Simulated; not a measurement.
# SiSe3: which structure is lowest, part 3 of 4

2 trial structures of SiSe3 are relaxed, then compared.

DFT PBE, scalar-relativistic, plane waves, PAW.

### Step 7. A loose first relaxation (candidate B)

Contents of input.yaml:

```yaml
crystal:
  lattice:
    - [6.4807690912, 0.0, 0.0]
    - [-3.2403845456, 5.612510669, 0.0]
    - [0.0, 0.0, 5.2018171285]
  atoms:
    - { symbol: Si, position: [0.3333333333, 0.6666666667, 0.25] }
    - { symbol: Si, position: [0.6666666667, 0.3333333333, 0.75] }
    - { symbol: Se, position: [0.833, 0.666, 0.25] }
    - { symbol: Se, position: [0.167, 0.833, 0.75] }
    - { symbol: Se, position: [0.334, 0.167, 0.25] }
    - { symbol: Se, position: [0.167, 0.334, 0.75] }
    - { symbol: Se, position: [0.833, 0.167, 0.25] }
    - { symbol: Se, position: [0.666, 0.833, 0.75] }
basis:
  ecutwfc: 420
kpoints:
  mp_grid: { grid: [3, 3, 4] }
hamiltonian:
  xc: pbe
scf:
  occupations: { method: gaussian, width: 0.1 }
  lower_state_search: "off"
output:
  forces: true
  stress: true
  eigenvalues: true
relax:
  adjacent_minimum: "off"
  f_tol: 0.04
  max_steps: 70
  cell: { stress_tol: 0.4 }
```

Standard output:

```text
Warning: RAYON_NUM_THREADS=1 ignored (pool sized by the plan → 1); use --threads N
Engine: dft, x86_64-unknown-linux-gnu
Pseudopotentials: kind: paw
Pseudopotential: Si, paw, valence charge 4, recommended cutoff 420 eV (normal), Si.paw
Pseudopotential: Se, paw, valence charge 16, recommended cutoff 420 eV (normal), Se.paw
Functional definition: PBE
  parameter kappa = 0.804
  parameter beta = 0.06672455060314922
  exchange = pbe_x(kappa = kappa, mu = beta*pi^2/3)
  correlation = pbe_c(beta = beta)
Crystal: 8 atoms, lattice volume = 189.208 Å³
Basis set: ecut = 420 eV, 3689 PW (Γ), exchange–correlation on 90×90×72 points (8 copies of the dense FFT grid, shifted against one another)
Bands: 63, of which v1, the nominal top of the filled ones, is band 52 counted from 1 (51 counted from 0)
Symmetry: 24 space group operations
Space group: P63/mmc (ITA 194), of the structure as read, at distance tolerance 5.7e-5 Å
k-points: 9 of 36
Non-local potential: Si, projectors of the file, l = 0: 2, l = 1: 2, l = 2: 2
Non-local potential: Se, projectors of the file, l = 0: 2, l = 1: 2, l = 2: 3, l = 3: 1
PAW form: soft (Blöchl's): semilocal exchange-correlation on the pseudo side does not see the compensation charge
PAW one-centre angular grid: Si, 110 points (default); XC on 64 Gauss nodes
PAW one-centre angular grid: Se, 590 points (default); XC on 64 Gauss nodes
Initial density: superposition of atomic densities (neutral atoms: chi_scale 0, normalization atom), corrected by the library's trained network
Initial wavefunctions: pseudopotential atomic-orbital guess
Functional: x = pbe(κ = 0.804, μ = 0.2195149727645171), c = pbe(β = 0.06672455060314922)
SCF iter   1: F=—  HF=-34080.247209 eV  |F-HF|=—  |Δ(HF+E_count)|=         —  Δρ=2.82e-3  dr2=1.61e-2  ethr=1.77e-3  ⟨swp⟩=6.9  Hψ=2041  notcnv=0  defer=1
preconditioner: auto → Kerker (q_TF=auto, 2.469 Å⁻¹)  [metal: Δε(μ)=0.003 eV  Ē_g=7.751 eV  σ=0.100 eV  W_gap=0.02  n_scr=46 (ndim 8)  ℏωp=17.9 eV  f_vac=0.000  D(μ)=10.75/eV (n_scr^D=118)]
SCF iter   2: F=—  HF=-34080.245301 eV  |F-HF|=—  |Δ(HF+E_count)|=   1.91e-3  Δρ=1.59e-3  dr2=5.91e-3  ethr=1.55e-5  ⟨swp⟩=1.9  Hψ=704  notcnv=0  defer=1
SCF iter   3: F=—  HF=-34080.245418 eV  |F-HF|=—  |Δ(HF+E_count)|=   1.16e-4  Δρ=2.80e-4  dr2=1.98e-4  ethr=5.68e-6  ⟨swp⟩=2.0  Hψ=739  notcnv=0  defer=1
SCF iter   4: F=—  HF=-34080.245443 eV  |F-HF|=—  |Δ(HF+E_count)|=   2.55e-5  Δρ=7.16e-5  dr2=1.12e-5  ethr=1.90e-7  ⟨swp⟩=2.0  Hψ=682  notcnv=0  defer=1
SCF iter   5: F=—  HF=-34080.245353 eV  |F-HF|=—  |Δ(HF+E_count)|=   8.99e-5  Δρ=1.64e-5  dr2=7.17e-7  ethr=1.08e-8  ⟨swp⟩=2.0  Hψ=736  notcnv=0  defer=1
SCF iter   6: F=—  HF=-34080.245353 eV  |F-HF|=—  |Δ(HF+E_count)|=   1.67e-7  Δρ=5.94e-6  dr2=1.25e-7  ethr=9.62e-11  ⟨swp⟩=8.7  Hψ=2478  notcnv=0
SCF iter   7: F=-34080.245353 eV  HF=-34080.245353 eV  |F-HF|=8.43e-9  |Δ(HF+E_count)|=   1.32e-7  Δρ=2.26e-6  dr2=2.00e-8  ethr=9.62e-11  ⟨swp⟩=4.0  Hψ=1921  notcnv=0
SCF 1 converged in 7 iterations: F = -34080.245353 eV  dr2 = 2.00e-8
relax step   1: F+E_penalty+E_count = -34080.24535318 eV  Δ(F+E_penalty+E_count) = +0.000e0 eV  max|allowed force component| = 5.983e-1 eV/Å  Δτ_max = 0.0000 Å  P = -8.277 GPa  Ω = 189.208 Å³  (7 SCF iters, dr2 threshold 1.00e-7 eV, accepted)
Crystal: 8 atoms, lattice volume = 163.918 Å³
Basis set: ecut = 420 eV, 3203 PW (Γ), exchange–correlation on 90×90×72 points (8 copies of the dense FFT grid, shifted against one another)
Initial density: handed on by an earlier stage of this run
Initial wavefunctions: those handed on with the density
iter 1 solved again at ethr=1.18e-4 eV; its pass at ethr=3.10e-3 eV (dr2=1.22e-1 eV) is discarded
SCF iter   1: F=—  HF=-34081.425507 eV  |F-HF|=—  |Δ(HF+E_count)|=         —  Δρ=5.73e-3  dr2=1.23e-1  ethr=1.18e-4  ⟨swp⟩=1.2  Hψ=2484  notcnv=0
preconditioner: auto → Kerker (q_TF=auto, 2.529 Å⁻¹)  [metal: Δε(μ)=0.074 eV  Ē_g=8.476 eV  σ=0.100 eV  W_gap=0.36  n_scr=46 (ndim 8)  ℏωp=19.2 eV  f_vac=0.000  D(μ)=8.04/eV (n_scr^D=70)]
SCF iter   2: F=—  HF=-34081.409376 eV  |F-HF|=—  |Δ(HF+E_count)|=   1.61e-2  Δρ=3.78e-3  dr2=6.16e-2  ethr=1.18e-4  ⟨swp⟩=1.0  Hψ=567  notcnv=0
SCF iter   3: F=—  HF=-34081.394116 eV  |F-HF|=—  |Δ(HF+E_count)|=   1.53e-2  Δρ=6.07e-4  dr2=8.11e-4  ethr=5.92e-5  ⟨swp⟩=2.0  Hψ=759  notcnv=0
SCF iter   4: F=—  HF=-34081.394003 eV  |F-HF|=—  |Δ(HF+E_count)|=   1.13e-4  Δρ=1.24e-4  dr2=6.22e-5  ethr=7.80e-7  ⟨swp⟩=3.0  Hψ=1049  notcnv=0
SCF iter   5: F=—  HF=-34081.393959 eV  |F-HF|=—  |Δ(HF+E_count)|=   4.42e-5  Δρ=6.95e-5  dr2=1.59e-5  ethr=5.98e-8  ⟨swp⟩=2.0  Hψ=1035  notcnv=0
SCF iter   6: F=—  HF=-34081.393959 eV  |F-HF|=—  |Δ(HF+E_count)|=   2.30e-7  Δρ=3.10e-5  dr2=3.38e-6  ethr=1.53e-8  ⟨swp⟩=2.8  Hψ=1014  notcnv=0
SCF iter   7: F=-34081.393959 eV  HF=-34081.393959 eV  |F-HF|=3.17e-8  |Δ(HF+E_count)|=   3.83e-7  Δρ=6.97e-6  dr2=1.50e-7  ethr=7.69e-10  ⟨swp⟩=5.9  Hψ=2108  notcnv=0
SCF 2 converged in 7 iterations: F = -34081.393959 eV  dr2 = 1.50e-7
relax step   2: F+E_penalty+E_count = -34081.39395930 eV  Δ(F+E_penalty+E_count) = -1.149e0 eV  max|allowed force component| = 2.331e-1 eV/Å  Δτ_max = 0.0841 Å  P = -2.165 GPa  Ω = 163.918 Å³  energy of the carried Pulay correction = +1.677e-3 eV  (7 SCF iters, dr2 threshold 8.00e-7 eV, accepted)
Crystal: 8 atoms, lattice volume = 156.519 Å³
Basis set: ecut = 420 eV, 3011 PW (Γ), exchange–correlation on 90×90×72 points (8 copies of the dense FFT grid, shifted against one another)
iter 1 solved again at ethr=1.78e-5 eV; its pass at ethr=3.10e-3 eV (dr2=1.85e-2 eV) is discarded
SCF iter   1: F=—  HF=-34081.504340 eV  |F-HF|=—  |Δ(HF+E_count)|=         —  Δρ=3.67e-3  dr2=1.80e-2  ethr=1.78e-5  ⟨swp⟩=1.6  Hψ=2523  notcnv=0
preconditioner: auto → Resta (q_TF=auto, 2.549 Å⁻¹)  ε∞=6.0  [insulator: Δε(μ)=0.163 eV  Ē_g=8.838 eV  σ=0.100 eV  W_gap=0.65  n_scr=46 (ndim 8)  ℏωp=19.7 eV  f_vac=0.000  D(μ)=4.41/eV (n_scr^D=26)  ε∞_Penn≈6.0]
SCF iter   2: F=—  HF=-34081.501787 eV  |F-HF|=—  |Δ(HF+E_count)|=   2.55e-3  Δρ=2.07e-3  dr2=6.35e-3  ethr=1.73e-5  ⟨swp⟩=1.0  Hψ=567  notcnv=0
SCF iter   3: F=—  HF=-34081.500831 eV  |F-HF|=—  |Δ(HF+E_count)|=   9.56e-4  Δρ=2.16e-4  dr2=8.07e-5  ethr=6.11e-6  ⟨swp⟩=2.0  Hψ=760  notcnv=0
SCF iter   4: F=—  HF=-34081.500812 eV  |F-HF|=—  |Δ(HF+E_count)|=   1.86e-5  Δρ=9.91e-5  dr2=1.64e-5  ethr=7.76e-8  ⟨swp⟩=2.0  Hψ=1033  notcnv=0
SCF iter   5: F=—  HF=-34081.500812 eV  |F-HF|=—  |Δ(HF+E_count)|=   8.22e-7  Δρ=2.11e-5  dr2=8.43e-7  ethr=1.57e-8  ⟨swp⟩=2.0  Hψ=924  notcnv=0
SCF iter   6: F=-34081.500812 eV  HF=-34081.500812 eV  |F-HF|=3.03e-9  |Δ(HF+E_count)|=   1.84e-7  Δρ=3.62e-6  dr2=2.07e-8  ethr=7.69e-10  ⟨swp⟩=6.2  Hψ=2152  notcnv=0
SCF 3 converged in 6 iterations: F = -34081.500812 eV  dr2 = 2.07e-8
relax step   3: F+E_penalty+E_count = -34081.50081184 eV  Δ(F+E_penalty+E_count) = -1.069e-1 eV  max|allowed force component| = 2.500e-1 eV/Å  Δτ_max = 0.0676 Å  P = +1.934 GPa  Ω = 156.519 Å³  energy of the carried Pulay correction = +2.214e-3 eV  (6 SCF iters, dr2 threshold 8.00e-7 eV, accepted)
[... 12 lines left out ...]
relax step   4: F+E_penalty+E_count = -34081.55620593 eV  Δ(F+E_penalty+E_count) = -5.539e-2 eV  max|allowed force component| = 9.164e-4 eV/Å  Δτ_max = 0.0310 Å  P = +0.555 GPa  Ω = 158.347 Å³  energy of the carried Pulay correction = +2.079e-3 eV  (6 SCF iters, dr2 threshold 8.00e-7 eV, accepted)
[... 12 lines left out ...]
relax step   5: F+E_penalty+E_count = -34081.56707517 eV  Δ(F+E_penalty+E_count) = -1.087e-2 eV  max|allowed force component| = 1.980e-2 eV/Å  Δτ_max = 0.0124 Å  P = +0.260 GPa  Ω = 159.832 Å³  energy of the carried Pulay correction = +1.971e-3 eV  (6 SCF iters, dr2 threshold 8.00e-7 eV, accepted)
[... 12 lines left out ...]
relax step   6: F+E_penalty+E_count = -34081.58118274 eV  Δ(F+E_penalty+E_count) = -1.411e-2 eV  max|allowed force component| = 2.411e-2 eV/Å  Δτ_max = 0.0104 Å  P = -0.116 GPa  Ω = 160.398 Å³  energy of the carried Pulay correction = +1.929e-3 eV  (6 SCF iters, dr2 threshold 8.00e-7 eV, accepted)
Basis set: ecut = 420 eV, 3137 PW (Γ), exchange–correlation on 80×80×72 points (8 copies of the dense FFT grid, shifted against one another)
Initial wavefunctions: pseudopotential atomic-orbital guess (no wavefunctions were taken with the density)
iter 1 solved again at ethr=1.20e-7 eV; its pass at ethr=3.10e-3 eV (dr2=1.25e-4 eV) is discarded
SCF iter   1: F=—  HF=-34081.579427 eV  |F-HF|=—  |Δ(HF+E_count)|=         —  Δρ=7.03e-5  dr2=8.77e-7  ethr=1.20e-7  ⟨swp⟩=3.0  Hψ=3394  notcnv=0
preconditioner: auto → Kerker (q_TF=auto, 2.538 Å⁻¹)  [metal: Δε(μ)=0.092 eV  Ē_g=8.706 eV  σ=0.100 eV  W_gap=0.48  n_scr=46 (ndim 8)  ℏωp=19.4 eV  f_vac=0.000  D(μ)=2.78/eV (n_scr^D=20)]
SCF iter   2: F=—  HF=-34081.579411 eV  |F-HF|=—  |Δ(HF+E_count)|=   1.64e-5  Δρ=4.04e-5  dr2=5.33e-7  ethr=8.44e-10  ⟨swp⟩=2.0  Hψ=1034  notcnv=0
SCF iter   3: F=—  HF=-34081.579412 eV  |F-HF|=—  |Δ(HF+E_count)|=   1.54e-6  Δρ=1.55e-5  dr2=1.09e-7  ethr=5.12e-10  ⟨swp⟩=2.7  Hψ=739  notcnv=0
iter 4 did not close the SCF: its close was put off for the readings that it lacked (scf_convergence_deferred on its scf_iter line)
SCF iter   4: F=-34081.579412 eV  HF=-34081.579412 eV  |F-HF|=1.40e-9  |Δ(HF+E_count)|=   1.74e-7  Δρ=1.70e-6  dr2=3.05e-9  ethr=1.05e-10  ⟨swp⟩=2.0  Hψ=762  notcnv=0
iter 5 did not close the SCF: its close was put off for the readings that it lacked (scf_convergence_deferred on its scf_iter line)
SCF iter   5: F=-34081.579412 eV  HF=-34081.579412 eV  |F-HF|=8.00e-11  |Δ(HF+E_count)|=  5.97e-10  Δρ=1.94e-7  dr2=1.70e-10  ethr=2.93e-12  ⟨swp⟩=2.0  Hψ=1030  notcnv=0
SCF iter   6: F=-34081.579412 eV  HF=-34081.579412 eV  |F-HF|=1.46e-11  |Δ(HF+E_count)|=  7.28e-12  Δρ=7.14e-8  dr2=2.52e-11  ethr=1.00e-12  ⟨swp⟩=2.4  Hψ=1593  notcnv=0
SCF 7 converged in 6 iterations: F = -34081.579412 eV  dr2 = 2.52e-11
relax step   7: F+E_penalty+E_count = -34081.57941237 eV  Δ(F+E_penalty+E_count) = +1.770e-3 eV  max|allowed force component| = 2.431e-2 eV/Å  Δτ_max = 0.0000 Å  P = -0.117 GPa  Ω = 160.398 Å³  stress off target by 1.98e-1 GPa  SCF on the basis re-selected at this cell (its energy is not comparable with the rows above)  (6 SCF iters)
basis re-selected at this cell: Δ(F+E_penalty+E_count) = +1.770e-3 eV, ΔP = -0.001 GPa vs the last step (what re-selecting the basis moved, of the pressure what is left beyond the Pulay correction that the steps carried, after the strain that the cell walked since its last selection, with what the two solves' SCF thresholds leave and, on support functions, any second-order correction that the steps lacked; it is no measure of the basis error at this ecutwfc). The dense FFT grid was sized anew with the basis: this SCF ran on 40×40×36 points, the steps before it on 45×45×36, so part of this shift can come from that change (see relax.cell in the input reference). This SCF's stress stands 1.98e-1 GPa from its target on what of the cell is left free (relax.cell.stress_tol is 4.00e-1 GPa) and its largest allowed force component is 2.43e-2 eV/Å (relax.f_tol is 4.00e-2 eV/Å): within both
SCF converged after 6 iterations
Free energy (F): -34081.579412 eV
Harris-Foulkes:  -34081.579412 eV  (|F-HF|=1.46e-11)
Internal energy: -34081.565493 eV  (E = F + TS)
E sigma→0 (E₀):  -34081.572453 eV
Entropy (-TS):   -0.013920 eV (-1.740 meV/atom)
Fermi energy:    10.266161 eV
--- Per-component energies (eV) ---
  E_band       = -2102.300735
  E_kinetic    = 774.313716
  E_local      = -13885.421213  (includes V_loc(G=0)·N_el)
  E_nonlocal   = -3513.169222
  E_hartree    = 6949.068917
  E_xc         = -730.882150
  E_vxc        = -676.172595  (∫ρ·V_xc dr)
  E_paw        = -12495.839521  (= ΣΔE_a)
  E_vpaw       = 1300.014477  (= ΣTr[D̂ρ^β])
  E_aug_tail   = -0.003576  (compensation charges beyond the density's cutoff)
  E_ewald      = -11179.632445
  E_smearing   = -0.013920  (= −TS)
  E_closure    = -0.000000  (closes the sum)
  Σ components = -34081.579412   (vs F -34081.579412, Δ=0.00e0)
--- Forces (eV/Å), atoms counted from 1 ---
  atom   1  Si    -0.00000000     0.00000000     0.00000000
  atom   2  Si     0.00000000    -0.00000000     0.00000000
  atom   3  Se     0.00000000     0.02431116     0.00000000
  atom   4  Se    -0.02105408     0.01215558     0.00000000
  atom   5  Se    -0.02105408    -0.01215558     0.00000000
  atom   6  Se    -0.00000000    -0.02431116     0.00000000
  atom   7  Se     0.02105408    -0.01215558     0.00000000
  atom   8  Se     0.02105408     0.01215558     0.00000000
  max |Σ_I F_I| component: 2.78e-17 eV/Å
--- Stress (GPa, compression-positive) ---
       -0.076014      -0.000000       0.000000
       -0.000000      -0.076014       0.000000
        0.000000       0.000000      -0.198139
  P = ⅓ Tr σ = -0.1167 GPa (-1.167 kbar)
--- Band table (eV; the first three rows and the last of 9) ---
  k-point 0: bands = ["-38.0789", "-38.0773", "-38.0739", "-38.0739", "-38.0733", "-38.0733", "-38.0632", "-38.0632", "-38.0626", "-38.0626", "-38.0546", "-38.0540", "-38.0476", "-38.0444", "-38.0417", "-38.0417", "-38.0398", "-38.0398", "-38.0215", "-38.0215", "-38.0208", "-38.0187", "-38.0186", "-38.0181", "-38.0181", "-38.0148", "-38.0140", "-38.0140", "-38.0134", "-38.0134", "-5.5167", "-3.4686", "-2.3754", "-2.3754", "-1.5963", "-1.5963", "2.6911", "3.2076", "3.6547", "4.7220", "4.7220", "5.1943", "5.8040", "5.8040", "6.2827", "7.3794", "7.3794", "7.8309", "9.0613", "9.0613", "9.9981", "10.9752", "10.9752", "11.6337", "12.0975", "12.3963", "12.3963", "14.1281", "14.7726", "14.7726", "15.1701", "15.1701", "16.2084"]
  k-point 1: bands = ["-38.0786", "-38.0775", "-38.0738", "-38.0738", "-38.0734", "-38.0734", "-38.0631", "-38.0631", "-38.0627", "-38.0627", "-38.0545", "-38.0541", "-38.0472", "-38.0449", "-38.0414", "-38.0414", "-38.0401", "-38.0401", "-38.0213", "-38.0213", "-38.0199", "-38.0189", "-38.0189", "-38.0187", "-38.0186", "-38.0157", "-38.0137", "-38.0137", "-38.0132", "-38.0132", "-5.2796", "-3.8509", "-2.2421", "-2.2421", "-1.6784", "-1.6784", "2.3245", "3.4962", "4.0652", "4.3200", "4.3200", "5.0749", "5.0749", "5.0842", "5.7769", "8.4764", "8.4764", "9.3234", "9.9034", "9.9034", "10.2359", "11.2794", "11.2794", "11.6897", "12.1543", "12.2107", "12.2107", "12.5928", "14.7523", "14.7523", "15.1182", "15.1182", "16.3872"]
  k-point 2: bands = ["-38.0781", "-38.0781", "-38.0736", "-38.0736", "-38.0736", "-38.0736", "-38.0629", "-38.0629", "-38.0629", "-38.0629", "-38.0543", "-38.0543", "-38.0461", "-38.0461", "-38.0407", "-38.0407", "-38.0407", "-38.0407", "-38.0203", "-38.0203", "-38.0203", "-38.0203", "-38.0186", "-38.0186", "-38.0178", "-38.0178", "-38.0132", "-38.0132", "-38.0132", "-38.0132", "-4.6355", "-4.6355", "-1.9356", "-1.9356", "-1.9356", "-1.9356", "2.8001", "2.8001", "4.2949", "4.2949", "4.2949", "4.2949", "4.3159", "4.3159", "8.2338", "8.2338", "10.0586", "10.0586", "10.0586", "10.0586", "10.8844", "10.8844", "11.7711", "11.7711", "11.7711", "11.7711", "12.4504", "12.4504", "14.9230", "14.9230", "14.9230", "14.9230", "16.6387"]
  k-point 8: bands = ["-38.0760", "-38.0760", "-38.0723", "-38.0723", "-38.0715", "-38.0715", "-38.0641", "-38.0641", "-38.0640", "-38.0640", "-38.0572", "-38.0572", "-38.0452", "-38.0452", "-38.0416", "-38.0416", "-38.0406", "-38.0406", "-38.0210", "-38.0210", "-38.0195", "-38.0195", "-38.0188", "-38.0188", "-38.0168", "-38.0168", "-38.0146", "-38.0146", "-38.0132", "-38.0132", "-4.0041", "-4.0041", "-2.9949", "-2.9949", "-2.2070", "-2.2070", "2.1213", "2.1213", "5.4120", "5.4120", "6.1055", "6.1055", "7.5149", "7.5149", "7.5234", "7.5234", "8.5565", "8.5565", "9.0759", "9.0759", "9.7763", "9.7763", "10.5502", "10.5502", "10.7117", "10.7117", "11.6192", "11.6192", "12.4207", "12.4207", "12.5161", "12.5161", "18.3032"]
--- Relaxed structure (6 steps of the walk, 6 accepted, 1 SCFs on fresh bases) ---
  F+E_penalty+E_count = -34081.57941237 eV   max|allowed force component| = 2.431e-2 eV/Å   (the final SCF, on the basis selected at the relaxed cell)
  cell:  # Å, volume = 160.3979 Å³
    - [5.96252357729072, 0.0, 0.0]
    - [-2.98126178864536, 5.163696888597432, 0.0]
    - [0.0, 0.0, 5.209641800012717]
  atoms:
    - { symbol: Si, position: [0.33333333333333326, 0.6666666666666666, 0.25] }
    - { symbol: Si, position: [0.6666666666666667, 0.3333333333333333, 0.75] }
    - { symbol: Se, position: [0.8224369197732615, 0.6448738395465232, 0.25] }
    - { symbol: Se, position: [0.17756308022673845, 0.8224369197732616, 0.75] }
    - { symbol: Se, position: [0.35512616045347684, 0.1775630802267384, 0.25] }
    - { symbol: Se, position: [0.1775630802267384, 0.3551261604534768, 0.75] }
    - { symbol: Se, position: [0.8224369197732617, 0.1775630802267384, 0.25] }
    - { symbol: Se, position: [0.6448738395465232, 0.8224369197732616, 0.75] }
```

Run time: 37 s. Hardware: 1 thread of an x86-64 CPU, shared host; peak memory 0.61 GiB.

Relaxation path:

| step | E - E(step 1) (eV/cell) | largest force component (eV/Å) | pressure (GPa) | volume (Å³) |
| --- | --- | --- | --- | --- |
| 1 | 0.0000 | 0.5983 | -8.28 | 189.21 |
| 2 | -1.1486 | 0.2331 | -2.16 | 163.92 |
| 3 | -1.2555 | 0.2500 | 1.93 | 156.52 |
| 4 | -1.3109 | 0.0009 | 0.55 | 158.35 |
| 5 | -1.3217 | 0.0198 | 0.26 | 159.83 |
| 6 | -1.3358 | 0.0241 | -0.12 | 160.40 |
| 7 | -1.3341 | 0.0243 | -0.12 | 160.40 |

Step 1 is the start. Step 7 repeats the geometry before it on a plane-wave basis chosen anew for that cell, so its energy need not be comparable with the rows above.

|  | before | after | change |
| --- | --- | --- | --- |
| a (Å) | 6.481 | 5.963 | -8.0 % |
| b (Å) | 6.481 | 5.963 | -8.0 % |
| c (Å) | 5.202 | 5.210 | +0.2 % |
| volume (Å³/atom) | 23.65 | 20.05 | -15.2 % |
| shortest distance (Å) | 3.202 | 2.786 | -13.0 % |
| space group (0.01 Å) | P6_3/mmc | P6_3/mmc | same |

Forces and stress were held to the start's 24 operations: a distortion of lower symmetry was not tested.

(Continued in part 4 of 4.)
